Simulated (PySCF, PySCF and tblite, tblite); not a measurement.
# C4H9NOSi: a path driven as rotation about a bond, and NMR exchange

How fast is rotation about a bond in C4H9NOSi (`C=CN(C)C(=O)[SiH3]`), and when do the exchanging lines merge?

Computed with tblite 0.8.0 (tight binding) and PySCF 2.14.0 (DFT, with response routines of our own); each step states its level. Atoms count from 0 throughout.

### 1 The starting structure

16 atoms, charge 0, multiplicity 1; geometry from: force field or distance geometry start.

Bonds of the start (Å): C0–C1 1.33, C0–H7 1.08, C0–H8 1.09, C1–H9 1.08, C1–N2 1.41, C3–H10 1.10, C3–H11 1.09, C3–H12 1.09, C4–O5 1.23, C4–Si6 1.93, N2–C3 1.46, N2–C4 1.40, Si6–H13 1.49, Si6–H14 1.50, Si6–H15 1.48.

### 2 GFN2-xTB relaxation, start minimum

The job: settings as JSON, then the geometry in Å.

```
{"job": {"xc": "GFN2-xTB", "basis": "xTB", "kind": "relax"}, "charge": 0, "multiplicity": 1}
C     -2.376900     0.233000     0.152600
C     -1.078100     0.483100     0.043400
N     -0.060300    -0.486300     0.025600
C     -0.429000    -1.892300     0.095200
C      1.307600    -0.190400    -0.077200
O      2.177200    -1.055800    -0.112900
Si     2.041200     1.584600    -0.209700
H     -2.801800    -0.754700     0.226700
H     -3.085800     1.058700     0.170300
H     -0.775800     1.518500    -0.004800
H     -0.953200    -2.087800     1.046300
H     -1.077600    -2.160700    -0.740500
H      0.440600    -2.554300     0.079600
H      3.531400     1.607800    -0.312200
H      1.648000     2.403900     0.984000
H      1.484900     2.301500    -1.377900
```

The run is started by

```console
$ OMP_NUM_THREADS=1 python ens_run.py task.json out
```

One launch serves the whole session.

The log of the run:

```text
step      E/eV     max force
  0    -594.30944    1.137
  1    -594.36585    0.627
  2    -594.40721    0.582
  3    -594.42937    0.484
  4    -594.44493    0.397
  5    -594.46090    0.330
  6    -594.47196    0.231
  7    -594.47816    0.184
  8    -594.48209    0.185
  9    -594.48573    0.190
 10    -594.48919    0.198
 11    -594.49241    0.152
 12    -594.49507    0.103
 13    -594.49681    0.088
 14    -594.49801    0.094
 15    -594.49889    0.070
 16    -594.49950    0.061
 17    -594.49994    0.045
 18    -594.50029    0.059
 19    -594.50060    0.059
 20    -594.50094    0.052
 21    -594.50136    0.052
 22    -594.50179    0.045
 23    -594.50212    0.042
 24    -594.50236    0.045
 25    -594.50262    0.050
 26    -594.50296    0.051
 27    -594.50332    0.042
 28    -594.50358    0.033
 29    -594.50374    0.031
 30    -594.50388    0.034
 31    -594.50402    0.025
 32    -594.50410    0.020
 33    -594.50414    0.015
 34    -594.50416    0.011
 35    -594.50418    0.010
 36    -594.50419    0.008
 37    -594.50420    0.005
 38    -594.50420    0.004
 39    -594.50420    0.004
 40    -594.50421    0.005
 41    -594.50421    0.005
 42    -594.50421    0.004
 43    -594.50421    0.004
 44    -594.50422    0.005
 45    -594.50422    0.005
 46    -594.50422    0.003
```

Relaxing gained 0.195 eV and moved the atoms by 0.09 Å on average (rms).

### 3 Relaxed scan, rotation

The job: settings as JSON, then the geometry in Å.

```
{"job": {"xc": "GFN2-xTB", "basis": "xTB", "coordinate": [["t", [5, 4, 2, 1], 0.25], ["t", [5, 4, 2, 3], 0.25], ["t", [6, 4, 2, 1], 0.25], ["t", [6, 4, 2, 3], 0.25]], "kind": "drive"}, "charge": 0, "multiplicity": 1}
C     -2.314446     0.266713     0.147911
C     -1.007859     0.479678     0.049588
N     -0.027384    -0.493015     0.020676
C     -0.423180    -1.884618     0.103820
C      1.303367    -0.191915    -0.082857
O      2.140873    -1.082415    -0.105110
Si     1.938276     1.617964    -0.198927
H     -2.753738    -0.711337     0.217045
H     -2.995273     1.097502     0.161804
H     -0.624108     1.488309    -0.016892
H     -0.948054    -2.075036     1.041122
H     -1.068666    -2.146593    -0.735778
H      0.484833    -2.484914     0.066290
H      3.387504     1.523521    -0.296481
H      1.533723     2.349676     1.005414
H      1.366534     2.255423    -1.389034
```

The log of the run:

```text
point  coordinate     E/eV
  0     14.400     -594.47052
  1     28.800     -594.37219
  2     43.100     -594.20293
  3     57.900     -593.98015
  4     73.400     -593.75380
  5     90.000     -593.65310
  6    106.500     -593.75459
  7    121.900     -593.96566
  8    136.600     -594.16359
  9    151.100     -594.31057
 10    165.500     -594.40059
 11    179.900     -594.42390
```

The highest point is number 5, 18.9 kcal/mol above the first.

### 4 Nudged elastic band, leg 1

The job, as its differences from that of step 3:

```diff
@@ -1,2 +1,2 @@
-{"job": {"xc": "GFN2-xTB", "basis": "xTB", "coordinate": [["t", [5, 4, 2, 1], 0.25], ["t", [5, 4, 2, 3], 0.25], ["t", [6, 4, 2, 1], 0.25], ["t", [6, 4, 2, 3], 0.25]], "kind": "drive"}, "charge": 0, "multiplicity": 1}
+{"job": {"xc": "GFN2-xTB", "basis": "xTB", "kind": "neb"}, "charge": 0, "multiplicity": 1}
 C     -2.314446     0.266713     0.147911
```

The log of the run:

```text
image   E - E0 / eV
  0       0.0000
  1       0.1568
  2       0.5680
  3       0.8532
  4       0.4047
  5       0.1310
  6       0.0737
```

The highest point is number 3, 19.7 kcal/mol above the first.

### 5 Saddle search, leg 1

The job: settings as JSON, then the geometry in Å.

```
{"job": {"xc": "GFN2-xTB", "basis": "xTB", "kind": "saddle"}, "charge": 0, "multiplicity": 1}
C     -2.558209     0.011488    -0.051149
C     -1.326865     0.411812    -0.341592
N     -0.143256    -0.194043     0.039784
C     -0.160241    -1.531836     0.588073
C      1.010222     0.116027    -0.767189
O      1.106342    -0.253722    -1.905519
Si     2.261396     1.287873     0.100672
H     -2.771247    -0.905889     0.465741
H     -3.400024     0.621242    -0.321521
H     -1.157600     1.343909    -0.866648
H     -0.738231    -1.533908     1.512594
H     -0.594483    -2.258837    -0.108315
H      0.864868    -1.827664     0.811097
H      3.597719     0.703074     0.045389
H      1.790664     1.480680     1.468889
H      2.218946     2.529793    -0.670304
```

The log of the run:

```text
step      E/eV     max force
  0    -593.65102   0.0333
  1    -593.65447   0.1838
  2    -593.65222   0.0260
  3    -593.65435   0.0844
  4    -593.65293   0.0199
  5    -593.65414   0.0135
  6    -593.65526   0.0122
  7    -593.65648   0.0421
  8    -593.65577   0.0081
  9    -593.65651   0.0159
 10    -593.65731   0.0202
 11    -593.65820   0.0132
 12    -593.65948   0.0294
 13    -593.66087   0.0353
 14    -593.66237   0.0366
 15    -593.66395   0.0361
 16    -593.66564   0.0229
 17    -593.66785   0.0537
 18    -593.66660   0.0139
 19    -593.66790   0.0207
 20    -593.66923   0.0243
 21    -593.67057   0.0168
 22    -593.67236   0.0346
 23    -593.67412   0.0413
 24    -593.67582   0.0422
 25    -593.67741   0.0408
 26    -593.67943   0.0407
 27    -593.68086   0.1111
 28    -593.68046   0.0173
 29    -593.68151   0.0356
 30    -593.68234   0.0423
 31    -593.68300   0.0247
 32    -593.68323   0.0256
 33    -593.68332   0.0063
 34    -593.68334   0.0022
lowest wavenumbers (cm-1): -146.9 81.4 92.4 147.7 165.2 179.4
```

Point group C1; 1 imaginary mode, 147i cm⁻¹, carried by O5, C3, Si6, C1. Steps downhill from it reached both ends.

### 6 Saddle search, other pyramid

The job: settings as JSON, then the geometry in Å.

```
{"job": {"xc": "GFN2-xTB", "basis": "xTB", "kind": "saddle"}, "charge": 0, "multiplicity": 1}
C     -0.664566    -0.721625     2.363546
C      0.049870    -0.839858     1.251452
N     -0.131102    -0.143992     0.066311
C     -0.995768     1.016676     0.053592
C      1.053760     0.007855    -0.748440
O      1.193530    -0.577393    -1.785604
Si     2.265480     1.235791     0.079202
H     -1.450184     0.001193     2.483830
H     -0.477898    -1.373731     3.196257
H      0.838226    -1.578746     1.177657
H     -2.002253     0.711425     0.338260
H     -0.649231     1.803080     0.733664
H     -1.022120     1.413635    -0.961271
H      3.482173     1.339671    -0.719355
H      2.524588     0.701237     1.415020
H      1.547010     2.504758     0.168829
```

The log of the run:

```text
step      E/eV     max force
  0    -593.58732   0.5302
  1    -593.62098   0.3467
  2    -593.63903   0.2174
  3    -593.65038   0.0708
  4    -593.65099   0.1773
  5    -593.65171   0.0360
  6    -593.65256   0.0178
  7    -593.65299   0.0679
  8    -593.65289   0.0099
  9    -593.65325   0.0215
 10    -593.65359   0.0260
 11    -593.65395   0.0150
 12    -593.65424   0.0408
 13    -593.65413   0.0059
 14    -593.65434   0.0137
 15    -593.65453   0.0161
 16    -593.65470   0.0095
 17    -593.65484   0.0266
 18    -593.65479   0.0036
lowest wavenumbers (cm-1): -134.2 49.9 82.9 156.6 169.1 190.7
```

Point group C1; 1 imaginary mode, 134i cm⁻¹, carried by O5, C3, C1, Si6. Steps downhill from it reached both ends.

### 7 Shieldings, start: PBE0/pcSseg-1 in chloroform

The job: settings as JSON, then the geometry in Å.

```
{"job": {"kind": "nmr", "xc": "PBE0", "basis": "pcSseg-1", "solvent": "chloroform", "pop": false}, "charge": 0, "multiplicity": 1}
C     -2.314446     0.266713     0.147911
C     -1.007859     0.479678     0.049588
N     -0.027384    -0.493015     0.020676
C     -0.423180    -1.884618     0.103820
C      1.303367    -0.191915    -0.082857
O      2.140873    -1.082415    -0.105110
Si     1.938276     1.617964    -0.198927
H     -2.753738    -0.711337     0.217045
H     -2.995273     1.097502     0.161804
H     -0.624108     1.488309    -0.016892
H     -0.948054    -2.075036     1.041122
H     -1.068666    -2.146593    -0.735778
H      0.484833    -2.484914     0.066290
H      3.387504     1.523521    -0.296481
H      1.533723     2.349676     1.005414
H      1.366534     2.255423    -1.389034
```

The log of the run:

```text
coarse grid: 13696 points
cycle   1  E = -576.6016393104  dE =  9.399e-01  |g| = 8.354e-01  |ddm| = 3.549e+00
cycle   2  E = -576.0937024457  dE =  5.079e-01  |g| = 1.793e+00  |ddm| = 2.126e+00
cycle   3  E = -576.7354686520  dE = -6.418e-01  |g| = 1.473e-01  |ddm| = 1.633e+00
cycle   4  E = -576.7395871632  dE = -4.119e-03  |g| = 7.383e-02  |ddm| = 1.730e-01
cycle   5  E = -576.7407975653  dE = -1.210e-03  |g| = 1.853e-02  |ddm| = 6.139e-02
cycle   6  E = -576.7408745100  dE = -7.694e-05  |g| = 4.579e-03  |ddm| = 1.647e-02
cycle   7  E = -576.7408787682  dE = -4.258e-06  |g| = 9.279e-04  |ddm| = 3.614e-03
final grid: 127312 points
cycle   8  E = -576.7907190481  dE = -2.540e-05  |g| = 1.188e-02  |ddm| = 2.980e-02
cycle   9  E = -576.7906474549  dE =  7.159e-05  |g| = 2.270e-02  |ddm| = 2.461e-02
cycle  10  E = -576.7907472621  dE = -9.981e-05  |g| = 2.335e-03  |ddm| = 1.695e-02
cycle  11  E = -576.7907484106  dE = -1.148e-06  |g| = 2.978e-04  |ddm| = 1.634e-03
cycle  12  E = -576.7907484248  dE = -1.428e-08  |g| = 1.740e-04  |ddm| = 3.778e-04
cycle  13  E = -576.7907484324  dE = -7.596e-09  |g| = 3.188e-05  |ddm| = 1.675e-04
cycle  14  E = -576.7907484326  dE = -1.996e-10  |g| = 1.246e-05  |ddm| = 3.224e-05
converged SCF energy = -576.7907484326

GIAO shielding tensors (ppm)
atom      isotropic    diamagn.    paramagn.     s11        s22        s33       span
  0 C       91.131     255.219    -164.088      5.269     93.224    174.900    169.630
  1 C       44.434     256.730    -212.295    -61.949     61.992    133.260    195.210
  2 N       78.157     335.648    -257.491    -41.173    115.110    160.533    201.706
  3 C      160.601     247.211     -86.610    130.672    169.606    181.524     50.851
  4 C        0.571     248.925    -248.354    -81.964     -2.909     86.585    168.549
  5 O     -183.300     401.798    -585.099   -639.632   -214.683    304.413    944.045
  6 Si     431.252     880.104    -448.851    377.397    448.346    468.014     90.617
  7 H       26.957      32.040      -5.083     24.340     25.035     31.496      7.156
  8 H       27.092      29.750      -2.658     25.126     25.880     30.270      5.144
  9 H       24.742      33.958      -9.216     21.391     22.922     29.914      8.522
 10 H       29.326      30.515      -1.189     25.137     26.887     35.952     10.815
 11 H       29.328      30.512      -1.184     25.139     26.884     35.961     10.822
 12 H       26.722      31.057      -4.335     21.202     27.879     31.085      9.883
 13 H       27.681      28.563      -0.883     24.007     26.380     32.655      8.649
 14 H       27.157      29.287      -2.130     23.672     26.576     31.222      7.549
 15 H       27.156      29.287      -2.131     23.668     26.581     31.220      7.552
```

Wall time 15 s (1 thread of Intel Xeon 6975P-C, shared host); peak memory 0.87 GiB.

In short: HOMO -6.67 eV, LUMO -0.66 eV; dipole 3.11 D.

(Part 1 of 2 ends here.)
